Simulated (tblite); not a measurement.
# GFN1-xTB (ddPCM ε = 2.0, accuracy 3) run of [CH3AlCl3]− (SMILES [Cl][AlH2-][CH](Cl)Cl)

What is the energy difference between two shapes of [CH3AlCl3]− at GFN1-xTB (ddPCM ε = 2.0, accuracy 3)? The job is set up through a Python script.

The calculation is run with tblite 0.8.0.

3 further runs of the same task are left out: 3 set aside as unsound or not needed.

## Step 1: The molecule

The species is [CH3AlCl3]− (8 atoms), meant as a singlet with charge -1. As SMILES, `[Cl][AlH2-][CH](Cl)Cl`. The shape comes from GFN2-xTB, which is rough for such elements, and wasn't checked as a minimum. This is one conformer, not always the lowest.

Bond lengths: Cl1–Al2 2.066 Å, Al2–C3 2.104 Å, C3–Cl4 1.788 Å, C3–Cl5 1.786 Å, Al2–H6 1.579 Å, Al2–H7 1.577 Å, C3–H8 1.098 Å. Some angles: Cl1–Al2–C3 111.4°, Al2–C3–Cl4 97.2°, Al2–C3–Cl5 125.2°, Cl4–C3–Cl5 108.4°, Cl1–Al2–H6 111.9°, Cl1–Al2–H7 112.3°, C3–Al2–H6 102.9°, C3–Al2–H7 102.7°, Al2–C3–H8 116.3°, Cl4–C3–H8 103.9°.

## Step 2: The charge distribution at GFN1-xTB (ddPCM ε = 2.0, accuracy 3)

The input, job.py:

```python
"""GFN1-xTB single point with population analysis"""
import json
import numpy as np
from tblite.interface import Calculator

symbols = ["Cl", "Al", "C", "Cl", "Cl", "H", "H", "H"]
numbers = np.array([17, 13, 6, 17, 17, 1, 1, 1])
positions = np.array([  # bohr
    [-3.945956, -0.423204, 2.827824],
    [-0.275087, 0.590955, 1.967394],
    [0.582187, -0.154183, -1.842937],
    [0.586231, -3.525681, -1.624673],
    [-1.328610, 0.737844, -4.477271],
    [0.146435, 3.537189, 2.182596],
    [1.725962, -1.068867, 3.424902],
    [2.508819, 0.305966, -2.457853],
])

calc = Calculator("GFN1-xTB", numbers, positions, charge=-1, uhf=0)
calc.set("guess", 2)  # eeqbc
calc.set("accuracy", 3)
calc.set("mixer-damping", 0.2)
calc.set("max-iter", 50)
calc.add("ddX-solvation", 2.0, "pcm")
calc.add("bond-orders")
calc.add("molecular-multipoles")
wfn = calc.singlepoint()

thr = 0.1
print(f"total energy: {wfn.get('energy') * 27.211386:.8f} eV")
eps = np.atleast_2d(wfn.get("orbital-energies")) * 27.211386
occ = np.atleast_2d(wfn.get("orbital-occupations"))
filled = occ.sum(axis=0) if eps.shape[0] == 1 else occ[0]
homo = np.nonzero(filled > 0.5)[0].max()
print("  MO   occupation   energy/eV")
for i in range(max(0, homo - 4), min(eps.shape[1], homo + 5)):
    print(f"{i + 1:4d} {filled[i]:10.4f} {eps[0, i]:12.4f}")
mu = wfn.get("dipole") * 2.541746
print(f"|mu|: {np.linalg.norm(mu):.4f} D, components " + " ".join(f"{c:.4f}" for c in mu))
q = wfn.get("charges")
print("atom     charge    atomic energy/Eh")
for i, (s, e) in enumerate(zip(symbols, wfn.get("energies"))):
    print(f"{s:<2}{i + 1:<3} {q[i]:9.4f} {e:14.6f}")
bo = wfn.get("bond-orders")
bo = bo[..., 0] if bo.ndim == 3 else bo
print("Bond orders above {}:".format(thr))
for i in range(len(symbols)):
    for k in range(i):
        if bo[i, k] > thr:
            print(f"  {symbols[k]}{k + 1}-{symbols[i]}{i + 1}  {bo[i, k]:.3f}")
print("traceless quadrupole (xx xy yy xz yz zz, e bohr^2):", np.round(wfn.get("quadrupole"), 4))
out = {k: np.asarray(wfn.get(k)).tolist() for k in ("energy", "gradient", "charges", "dipole", "orbital-energies", "orbital-occupations", "bond-orders", "energies", "quadrupole")}
out.update(symbols=symbols, positions=(positions * 0.529177210903).tolist())
json.dump(out, open("results.json", "w"))
```

Started as:

```
$ python job.py
```

The program printed:

```text
------------------------------------------------------------
  cycle        total energy    energy error   density error
------------------------------------------------------------
      1     -18.14629462888  -1.8190259E+01   3.5411584E-01
      2     -18.15221576551  -5.9211366E-03   2.8474842E-01
      3     -18.15044800379   1.7677617E-03   6.3870477E-02
      4     -18.15398550278  -3.5374990E-03   1.2724086E-02
      5     -18.15419043749  -2.0493471E-04   7.2131320E-03
      6     -18.15426212102  -7.1683529E-05   8.4522445E-04
      7     -18.15426254852  -4.2750494E-07   4.5595223E-04
      8     -18.15426262784  -7.9320593E-08   2.5543080E-05
------------------------------------------------------------

 total:                                   0.214 sec
total energy: -494.00264791 eV
  MO   occupation   energy/eV
  12     2.0000     -10.5555
  13     2.0000     -10.5069
  14     2.0000     -10.2913
  15     2.0000      -9.3621
  16     2.0000      -8.5004
  17     0.0000      -3.5388
  18     0.0000      -2.7483
  19     0.0000      -1.1031
  20     0.0000      -0.4728
|mu|: 4.2936 D, components 3.8237 0.5758 -1.8662
atom     charge    atomic energy/Eh
Cl1     -0.3358      -4.344238
Al2      0.1161      -1.497669
C 3      0.0686      -2.029980
Cl4     -0.2005      -4.310535
Cl5     -0.2538      -4.335259
H 6     -0.2055      -0.556743
H 7     -0.1926      -0.554704
H 8      0.0035      -0.525135
Bond orders above 0.1:
  Cl1-Al2  1.083
  Al2-C3  0.639
  Al2-Cl4  0.191
  C3-Cl4  0.895
  C3-Cl5  0.905
  Al2-H6  0.851
  Al2-H7  0.866
  C3-H8  0.984
traceless quadrupole (xx xy yy xz yz zz, e bohr^2): [ 0.944   0.4174  2.2844  1.8666 -1.1963 -3.2284]
```

Run time: 0.36 s. Hardware: 1 thread of Arm Neoverse V1, shared host.

Atomic charges (e):

```csv
atom,Mulliken
Cl1,-0.336
Al2,+0.116
C3,+0.069
Cl4,-0.201
Cl5,-0.254
H6,-0.205
H7,-0.193
H8,+0.003
```

## Step 3: The distorted shape

The input, run.py:

```python
# GFN1-xTB single point with population analysis
import json
import numpy as np
from tblite.interface import Calculator

symbols = ["Cl", "Al", "C", "Cl", "Cl", "H", "H", "H"]
numbers = np.array([17, 13, 6, 17, 17, 1, 1, 1])
positions = np.array([  # bohr
    [-3.900321, -0.371282, 2.855677],
    [-0.177196, 0.534554, 1.962055],
    [0.618381, -0.170096, -1.817754],
    [0.569095, -3.512517, -1.582508],
    [-1.286441, 0.793122, -4.427778],
    [0.077855, 3.535927, 2.201193],
    [1.750202, -1.049541, 3.386701],
    [2.563228, 0.284708, -2.429424],
])

calc = Calculator("GFN1-xTB", numbers, positions, charge=-1, uhf=0)
calc.set("guess", 2)  # eeqbc
calc.set("max-iter", 50)
calc.set("accuracy", 3)
calc.set("mixer-damping", 0.2)
calc.add("ddX-solvation", 2.0, "pcm")
calc.add("bond-orders")
calc.add("molecular-multipoles")
res = calc.singlepoint()

thr = 0.2
print(f"Energy: {res.get('energy') * 27.211386:.8f} eV")
eps = np.atleast_2d(res.get("orbital-energies")) * 27.211386
occ = np.atleast_2d(res.get("orbital-occupations"))
filled = occ.sum(axis=0) if eps.shape[0] == 1 else occ[0]
homo = np.nonzero(filled > 0.5)[0].max()
print(f"HOMO {eps[0, homo]:.4f} eV")
if homo + 1 < eps.shape[1]:
    print(f"LUMO {eps[0, homo + 1]:.4f} eV, gap {eps[0, homo + 1] - eps[0, homo]:.4f} eV")
mu = res.get("dipole") * 2.541746
print(f"Dipole moment: {np.linalg.norm(mu):.4f} D, components " + " ".join(f"{c:.4f}" for c in mu))
q = res.get("charges")
print("atom     charge    atomic energy/Eh")
for i, (s, e) in enumerate(zip(symbols, res.get("energies"))):
    print(f"{s:<2}{i + 1:<3} {q[i]:9.4f} {e:14.6f}")
bo = res.get("bond-orders")
bo = bo[..., 0] if bo.ndim == 3 else bo
print("Bond orders above {}:".format(thr))
for i in range(len(symbols)):
    for k in range(i):
        if bo[i, k] > thr:
            print(f"  {symbols[k]}{k + 1}-{symbols[i]}{i + 1}  {bo[i, k]:.3f}")
print("traceless quadrupole (xx xy yy xz yz zz, e bohr^2):", np.round(res.get("quadrupole"), 4))
out = {k: np.asarray(res.get(k)).tolist() for k in ("energy", "gradient", "charges", "dipole", "orbital-energies", "orbital-occupations", "bond-orders", "energies", "quadrupole")}
out.update(symbols=symbols, positions=(positions * 0.529177210903).tolist())
json.dump(out, open("results.json", "w"))
```

Started as:

```
$ python run.py
```

The program printed:

```text
------------------------------------------------------------
  cycle        total energy    energy error   density error
------------------------------------------------------------
      1     -18.14611002134  -1.8190867E+01   3.5658191E-01
      2     -18.15218055168  -6.0705303E-03   2.8678940E-01
      3     -18.15030030837   1.8802433E-03   6.4137170E-02
      4     -18.15397143636  -3.6711280E-03   1.2530930E-02
      5     -18.15418618720  -2.1475084E-04   6.4056735E-03
      6     -18.15423814929  -5.1962087E-05   8.5224289E-04
      7     -18.15423862081  -4.7151987E-07   4.4524871E-04
      8     -18.15423869497  -7.4163971E-08   2.2271135E-05
------------------------------------------------------------

 total:                                   0.213 sec
Energy: -494.00199666 eV
HOMO -8.4506 eV
LUMO -3.5220 eV, gap 4.9287 eV
Dipole moment: 4.7064 D, components 4.2408 0.0375 -2.0407
atom     charge    atomic energy/Eh
Cl1     -0.3524      -4.349683
Al2      0.1187      -1.497454
C 3      0.0688      -2.030500
Cl4     -0.1889      -4.306330
Cl5     -0.2521      -4.334451
H 6     -0.2181      -0.560155
H 7     -0.1776      -0.550507
H 8      0.0017      -0.525158
Bond orders above 0.2:
  Cl1-Al2  1.060
  Al2-C3  0.644
  Al2-Cl4  0.202
  C3-Cl4  0.901
  C3-Cl5  0.904
  Al2-H6  0.847
  Al2-H7  0.874
  C3-H8  0.982
traceless quadrupole (xx xy yy xz yz zz, e bohr^2): [ 0.9446  0.7864  2.1178  3.5129 -1.9503 -3.0624]
```

Run time: 0.37 s. Hardware: 1 thread of Arm Neoverse V1, shared host.

Atomic charges (e):

```csv
atom,Mulliken
Cl1,-0.352
Al2,+0.119
C3,+0.069
Cl4,-0.189
Cl5,-0.252
H6,-0.218
H7,-0.178
H8,+0.002
```

## Step 4: What came out

At GFN1-xTB (ddPCM ε = 2.0, accuracy 3):

| quantity | value |
| --- | --- |
| first shape: total energy | -18.15426 Eh |
| first shape: HOMO energy | -8.50 eV |
| first shape: LUMO energy | -3.54 eV |
| first shape: HOMO–LUMO gap | 4.96 eV |
| first shape: largest force on an atom | 1.784 eV/Å |
| distorted shape: total energy | -18.15424 Eh |
| distorted shape: HOMO energy | -8.45 eV |
| distorted shape: LUMO energy | -3.52 eV |
| distorted shape: HOMO–LUMO gap | 4.93 eV |
| distorted shape: largest force on an atom | 1.503 eV/Å |
| energy change with the atoms displaced | 0.001 eV |

With the atoms displaced the energy rises by 0.00 eV (0.0 kcal/mol). The first shape isn't relaxed at this level, so the change isn't measured from a minimum. The largest force (first shape) is 1.78 eV/Å: the shape isn't a stationary point for this species at this level. The accuracy setting (first shape) is loose, so the last digits carry no meaning. The accuracy setting (distorted shape) is loose, so the last digits carry no meaning.
